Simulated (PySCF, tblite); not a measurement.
# C4H5N2SSe radical: geometry, infrared bands and EPR parameters

What infrared bands and EPR parameters should C4H5N2SSe radical (`[SeH]CCc1n[c]sn1`) show?

Programs: tblite 0.8.0 and PySCF 2.14.0, with density-fitted response routines of our own. Each step states its level of theory. These are calculated values for one molecule in the gas phase, unless marked as measured. Atoms count from 0, in the outputs and in this text.

## 1. The starting structure

13 atoms, charge 0, multiplicity 2; geometry from: force field or distance geometry start.

Bonds of the start (Å): Se0–C1 1.94, C1–C2 1.52, C2–C3 1.48, C3–N4 1.31, N4–C5 1.28, C5–S6 1.72, S6–N7 1.61, N7–C3 1.32, Se0–H8 1.53, C1–H9 1.13, C1–H10 1.10, C2–H11 1.13, C2–H12 1.10.

## 2. Geometry optimisation with GFN2-xTB

Job settings and geometry (Å):

```
{"job": {"kind": "relax", "xc": "GFN2-xTB", "basis": "xTB"}, "charge": 0, "multiplicity": 2}
Se    -1.642100     1.292800     1.144500
C     -1.519100    -0.123200    -0.176400
C     -0.327200    -1.037800     0.032800
C      0.977700    -0.344800    -0.043100
N      1.616700     0.171800     0.980000
C      2.749800     0.740900     0.798900
S      3.115300     0.620900    -0.878300
N      1.728300    -0.157900    -1.114100
H     -1.880000     2.639600     0.454700
H     -2.452100    -0.764600    -0.174600
H     -1.474100     0.360100    -1.164000
H     -0.396700    -1.771200    -0.826000
H     -0.500800    -1.626100     0.947800
```

Run with:

```bash
$ OMP_NUM_THREADS=1 python probes_run.py task.json out
```

One launch serves the whole session: the jobs run in the order shown.

The program printed:

```text
step      E/eV     max force
  0    -632.55831    3.924
  1    -632.90104    1.693
  2    -632.98743    0.942
  3    -633.03058    0.578
  4    -633.09023    0.578
  5    -633.12245    0.503
  6    -633.14397    0.382
  7    -633.15464    0.232
  8    -633.16240    0.207
  9    -633.16842    0.211
 10    -633.17470    0.225
 11    -633.18010    0.225
 12    -633.18422    0.183
 13    -633.18708    0.132
 14    -633.18901    0.100
 15    -633.19031    0.093
 16    -633.19121    0.080
 17    -633.19193    0.069
 18    -633.19278    0.090
 19    -633.19405    0.110
 20    -633.19606    0.153
 21    -633.19908    0.181
 22    -633.20290    0.159
 23    -633.20683    0.186
 24    -633.21104    0.193
 25    -633.21589    0.173
 26    -633.22102    0.227
 27    -633.22600    0.195
 28    -633.22987    0.149
 29    -633.23227    0.125
 30    -633.23340    0.175
 31    -633.23605    0.126
 32    -633.23926    0.131
 33    -633.24651    0.193
 34    -633.25572    0.300
 35    -633.26387    0.250
 36    -633.27295    0.259
 37    -633.27805    0.259
 38    -633.28594    0.259
 39    -633.30030    0.293
 40    -633.30841    0.273
 41    -633.31512    0.313
 42    -633.32069    0.218
 43    -633.32607    0.259
 44    -633.33165    0.217
 45    -633.33600    0.176
 46    -633.34155    0.173
 47    -633.34696    0.184
 48    -633.35145    0.153
 49    -633.35397    0.140
 50    -633.35558    0.161
 51    -633.35721    0.127
 52    -633.35905    0.134
 53    -633.36190    0.109
 54    -633.36379    0.109
 55    -633.36704    0.139
 56    -633.37090    0.162
 57    -633.37559    0.177
 58    -633.37971    0.164
 59    -633.38278    0.172
 60    -633.38401    0.244
 61    -633.38722    0.152
 62    -633.39014    0.177
 63    -633.39364    0.287
 64    -633.39712    0.261
 65    -633.40037    0.244
 66    -633.40353    0.141
 67    -633.40471    0.372
 68    -633.40926    0.141
 69    -633.41260    0.142
 70    -633.38923    1.222
 71    -633.41697    0.230
 72    -633.41960    0.148
 73    -633.38980    1.432
 74    -633.42355    0.098
 75    -633.42613    0.098
 76    -633.41574    0.913
 77    -633.42984    0.083
 78    -633.43120    0.090
 79    -633.43241    0.177
 80    -633.43288    0.106
 81    -633.43355    0.036
 82    -633.43380    0.050
 83    -633.43409    0.044
 84    -633.43425    0.027
 85    -633.43433    0.023
 86    -633.43437    0.025
 87    -633.43441    0.024
 88    -633.43444    0.018
 89    -633.43445    0.010
 90    -633.43446    0.006
```

Along the way: (not every step is listed)

```
step  energy from step 0 (eV)  largest force (eV/Å)
   0                   0.0000                3.9236
   1                  -0.3427                1.6930
   2                  -0.4291                0.9419
   3                  -0.4723                0.5778
   4                  -0.5319                0.5781
   5                  -0.5641                0.5030
   6                  -0.5857                0.3823
   7                  -0.5963                0.2321
   8                  -0.6041                0.2067
  15                  -0.6320                0.0930
  22                  -0.6446                0.1594
  29                  -0.6740                0.1251
  36                  -0.7146                0.2588
  43                  -0.7678                0.2590
  50                  -0.7973                0.1611
  57                  -0.8173                0.1770
  64                  -0.8388                0.2612
  71                  -0.8587                0.2301
  78                  -0.8729                0.0901
  85                  -0.8760                0.0234
  86                  -0.8761                0.0249
  87                  -0.8761                0.0241
  88                  -0.8761                0.0177
  89                  -0.8761                0.0105
  90                  -0.8761                0.0060
```

Distances of close pairs at the start and the end, largest changes first:

```
  bond  before (Å)  after (Å)  change (Å)
Se0–H8       1.532      1.480      -0.052
 S6–N7       1.608      1.658      +0.050
 C3–N4       1.312      1.360      +0.048
 C1–H9       1.132      1.090      -0.042
Se0–C1       1.940      1.982      +0.042
C2–H11       1.131      1.092      -0.040
 C3–N7       1.321      1.300      -0.021
C1–H10       1.100      1.092      -0.008
```

The next job starts from the end point, and lists it.

## 3. Infrared spectrum with GFN2-xTB

Job settings and geometry (Å):

```
{"job": {"kind": "ir", "xc": "GFN2-xTB", "basis": "xTB"}, "charge": 0, "multiplicity": 2}
Se    -1.133639     1.434299     1.171295
C     -1.403857     0.061931    -0.232897
C     -0.335186    -1.015885    -0.154261
C      1.017772    -0.399055    -0.154425
N      1.193480     0.787755     0.487017
C      2.401270     1.193955     0.416736
S      3.368184     0.079726    -0.454331
N      2.070453    -0.919684    -0.711646
H     -2.551085     1.855369     1.110642
H     -2.397380    -0.360437    -0.080242
H     -1.368019     0.578695    -1.194774
H     -0.414602    -1.709188    -0.993835
H     -0.451778    -1.586994     0.772993
```

The program printed:

```text
mode    cm-1     km/mol
  1      45.9      0.15
  2      94.3      1.46
  3     137.3      2.16
  4     218.7      4.23
  5     267.9      4.71
  6     301.4     83.27
  7     402.1      1.93
  8     449.4      4.14
  9     540.4     11.56
 10     575.1      9.29
 11     618.2     87.47
 12     666.7     16.72
 13     728.7     45.54
 14     753.4     35.16
 15     815.8    142.71
 16     832.2      9.80
 17     936.8      5.12
 18     974.1      4.59
 19    1045.3      5.15
 20    1094.0      2.86
 21    1141.8      0.85
 22    1219.0     19.00
 23    1283.5     65.57
 24    1296.9      4.46
 25    1421.5      4.32
 26    1441.0      5.93
 27    1461.6     20.66
 28    1527.1      9.26
 29    1876.8    352.89
 30    2936.7      3.86
 31    2951.9     16.56
 32    2976.5      6.47
 33    2985.6      8.99
```

Which atoms move in the most intense modes:

```
cm⁻¹  km/mol                               atoms
 301    83.3                             H8 87 %
 618    87.5  N4 29 %, S6 20 %, C5 18 %, N7 12 %
 729    45.5                             H8 55 %
 753    35.2  C5 38 %, H8 22 %, N7 13 %, S6 11 %
 816   142.7           N7 44 %, C5 33 %, S6 15 %
1284    65.6          C3 55 %, N4 20 %, H11 11 %
1462    20.7           C5 39 %, N4 25 %, C3 25 %
1877   352.9                             H8 98 %
```

## 4. EPR parameters: B3LYP/def2-TZVP-core+pcH-1

Settings changed since step 3:

```diff
@@ -1,2 +1,2 @@
-{"job": {"kind": "ir", "xc": "GFN2-xTB", "basis": "xTB"}, "charge": 0, "multiplicity": 2}
+{"job": {"kind": "epr", "basis": "pcH-1"}, "charge": 0, "multiplicity": 2}
 Se    -1.133639     1.434299     1.171295
```

Level: UKS B3LYP, def2-TZVP-core on Se, pcH-1 on C H N S, non-relativistic, mean-field spin-orbit, GIAO.

The program printed:

```text
UKS, coarse grid
  cycle   1  E = -3064.56620958  |g| = 1.47e+00
  cycle   2  E = -3064.49623624  |g| = 7.25e-01
  cycle   3  E = -3064.44901009  |g| = 6.61e-01
  cycle   4  E = -3064.62377602  |g| = 1.94e-01
  cycle   5  E = -3064.63771696  |g| = 4.98e-02
  cycle   6  E = -3064.63887823  |g| = 1.73e-02
  cycle   7  E = -3064.63903772  |g| = 9.93e-03
  cycle   8  E = -3064.63907753  |g| = 4.33e-03
  cycle   9  E = -3064.63909655  |g| = 3.00e-03
  cycle  10  E = -3064.63910503  |g| = 1.13e-03
  cycle  11  E = -3064.63910771  |g| = 5.06e-04
UKS, final grid
  cycle   1  E = -3064.63909704  |g| = 6.10e-04
  cycle   2  E = -3064.63909654  |g| = 1.21e-03
  cycle   3  E = -3064.63909726  |g| = 2.23e-04
  cycle   4  E = -3064.63909728  |g| = 9.28e-05
  cycle   5  E = -3064.63909730  |g| = 4.75e-05
  cycle   6  E = -3064.63909730  |g| = 2.08e-05
E = -3064.63909730 Eh   <S^2> = 0.7560 (exact 0.7500)
g shifts (ppm)      1          2          3
  rmc          -209       -209       -209
  gc             16       -108         33
  oz_so       -5960      -2655       1661
  total       -6153      -2972       1485
hyperfine (MHz)  atom isotope    a_iso     a_fc   dipolar eigenvalues
    0  77Se     152.82     153.34    -15.93     -7.77     23.70
    1   13C      -0.92      -0.94     -0.53     -0.15      0.68
    2   13C      -2.60      -2.59     -0.56     -0.44      1.00
    3   13C     128.31     128.28     -7.21     -4.68     11.89
    4   14N     108.94     109.01     -7.81     -3.32     11.13
    5   13C     668.76     669.31    -54.00    -39.92     93.91
    6   33S      43.33      43.30    -18.03    -13.78     31.81
    7   14N      -3.49      -3.48     -4.72     -0.97      5.69
    8    1H      41.23      41.17     -0.91     -0.21      1.12
    9    1H      -0.06      -0.07     -0.89     -0.46      1.35
   10    1H       1.68       1.68     -1.23     -0.86      2.09
   11    1H       4.48       4.48     -1.34     -0.81      2.15
   12    1H       1.71       1.71     -1.46     -1.14      2.59
```

Run time: 4.5 min. Hardware: 1 thread of Arm Neoverse V1, shared host; peak memory 1.4 GiB.

Principal g values 1.99617, 1.99935, 2.00380; g(iso) = 1.99977, against 2.00232 for a free electron.

Mean a(iso) over the nuclei that a row names, and the largest dipolar term of the row (other rows stand at the frozen geometry):

```
  nuclei  isotope  a(iso) (MHz)  a(iso) (G, at g = 2.0023)  largest dipolar term (MHz)
      C5      13C         668.8                      238.6                        93.9
     Se0     77Se         152.8                       54.5                        23.7
      C3      13C         128.3                       45.8                        11.9
      N4      14N         108.9                       38.9                        11.1
      S6      33S          43.3                       15.5                        31.8
      H8       1H          41.2                       14.7                         1.1
      N7      14N          -3.5                       -1.2                         5.7
H11, H12       1H           3.1                        1.1                         2.6
      C2      13C          -2.6                       -0.9                         1.0
      C1      13C          -0.9                       -0.3                         0.7
 H9, H10       1H           0.8                        0.3                         2.1
```

Mulliken spin populations:

Se0 0.03; C1 0.00; C2 0.00; C3 0.06; N4 0.08; C5 0.73; S6 0.07; N7 0.01; H8 0.02; H9 0.00; H10 0.00; H11 0.00; H12 0.00

In first order the couplings over 0.8 MHz of 14N, 1H give 162 distinct lines over 97.7 G, if the averaged nuclei exchange fast; the same motion can average rows kept apart here too.

The fields below are evaluated on a grid from the run's orbitals.

ELF in a plane through or near 9 of the atoms.

Ten even steps from ' ' (0.00) to '@' (1.00):
```
                                                        
                                                        
              --====..      ..====::..                  
            --##%%##==      --####**::..  ..            
            ++%%@@%%**..    ==%%%%##==--**##++..        
            --%%%%****==++::==%%==::++%%@@@@@@**        
      ..::::--##::**####%%**--++--==::@@@@@@@@##        
    ::++******%%++--%%==++%%::==::::::%%@@@@@@++        
  ..++%%@@::==::++..++####++  ==%%##==..::::..          
  ..**@@@@----::++..--****::..++####++::                
  ..==##%%##==######****::##++%%::--%%@@##::            
    ::====----##----%%::##%%==@@**##@@@@@@%%            
            --%%@@%%++..==++::**==++@@@@@@%%            
            ==%%@@%%--  --@@@@##..  ++%%%%--            
            --##%%**..  ++@@@@%%::    ....              
              ..::      **@@@@%%..                      
                        ::**##--                        
                                                        
                                                        
                                                        
```
The map spans 11.9 Å across and 9.2 Å up, centred on the molecule. Atoms in the plane (x, y in Å): C2 (0.2, -1.0), C3 (-1.1, -0.3), N4 (-1.0, 1.1), C5 (-2.2, 1.6), S6 (-3.4, 0.4), N7 (-2.2, -0.8), H8 (2.9, 1.7), H9 (2.3, -0.7), H11 (0.1, -2.0).

log10 of the density (e/Å³) in the same plane.

Ten even steps from ' ' (-4.0) to '@' (1.7):
```
                                ....                    
              ........      ..::::::......              
          ..::::----::::..::----------::::::..          
        ..::--========------============----::..        
      ..::--==++++++++========++**++++++====--::..      
    ::::--==++**####****++++++**####******++==--::      
  ..::--==++++**##@@######******%%%%######**==--::..    
..::--==++****########%%%%**++**##%%******++==--::      
..--==++**##%%##****######**++********++++==--::..      
..--==++**##%%##******####**++**####**++==--::..        
..::--++******########@@##****########**++==::..        
  ::--==++++**##%%%%####################++==::..        
  ..::::--==++**####******######********++--::..        
    ....::--==++****++++++**##**++========--..          
        ..::--==++======++****++==------::::..          
          ..::::--------==++++==--::::....              
              ........::--------::..                    
                      ....::::::..                      
                                                        
                                                        
```
The map spans 11.9 Å across and 9.2 Å up, centred on the molecule. Atoms in the plane (x, y in Å): C2 (0.2, -1.0), C3 (-1.1, -0.3), N4 (-1.0, 1.1), C5 (-2.2, 1.6), S6 (-3.4, 0.4), N7 (-2.2, -0.8), H8 (2.9, 1.7), H9 (2.3, -0.7), H11 (0.1, -2.0).

On the surface of density 0.002 e/bohr³ the electrostatic potential runs from -1.18 V near N7 to 1.17 V near S6.

The spin density lies nearest to C5 62 %; N4 12 %; S6 10 %.

## 5. Results

```
                                                                  quantity                  value
                                 strongest single infrared mode (GFN2-xTB)  1877 cm⁻¹, 353 km/mol
                                              zero-point energy (GFN2-xTB)          51.5 kcal/mol
                                                            g(iso) (B3LYP)                1.99977
                                                                      ⟨S²⟩     0.756 (exact 0.75)
                                        largest a(iso) (averaged by class)   13C on C5, 668.8 MHz
potential on the surface of density 0.002 e/bohr³, 1st and 99th percentile     -1.18 V and 1.17 V
```

In words: Relaxing lowered the energy by 0.876 eV in 90 steps; the close pair that moved most is Se0–H8, from 1.532 to 1.480 Å. All 33 modes are real, so the xTB geometry is a minimum. The strongest single mode, at 1877 cm⁻¹, moves mainly H8. GFN2-xTB is a fitted tight-binding method: band positions and strengths are rough. Its intensities can rank the bands wrongly. Most of the unpaired spin sits on C5 (0.73 e). The isotropic g lies 2.5 ppt below the free-electron value. The hyperfine terms hold no scalar relativity, which the heavier nuclei need. These values are for one conformer; the search (at its own cheap level) found 2 more, at 1.22, 4.84 kcal/mol, and measured spectra average over such forms.
